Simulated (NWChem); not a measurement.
```csv
,SMILES,formula,geometry optimised at
A,CCOCC,C4H10O,PBE-D3(BJ)/def2-SVP
B,C1CCC(=O)C1,C5H8O,PBE0/def2-SVP
C,[OH][Al]([OH])[Cl],AlH2O2Cl,PBE0/def2-SVP
D,C1CCCO1,C4H8O,PBE0/def2-SVP
```

### Question
Rank by dipole moment, lowest first, as NWChem gives it at B3LYP/6-31G*. Flexible species stand in one conformer each, which need not be the lowest.

### Answer
A (1.12 D), D (1.72 D), C (2.21 D), B (2.85 D)
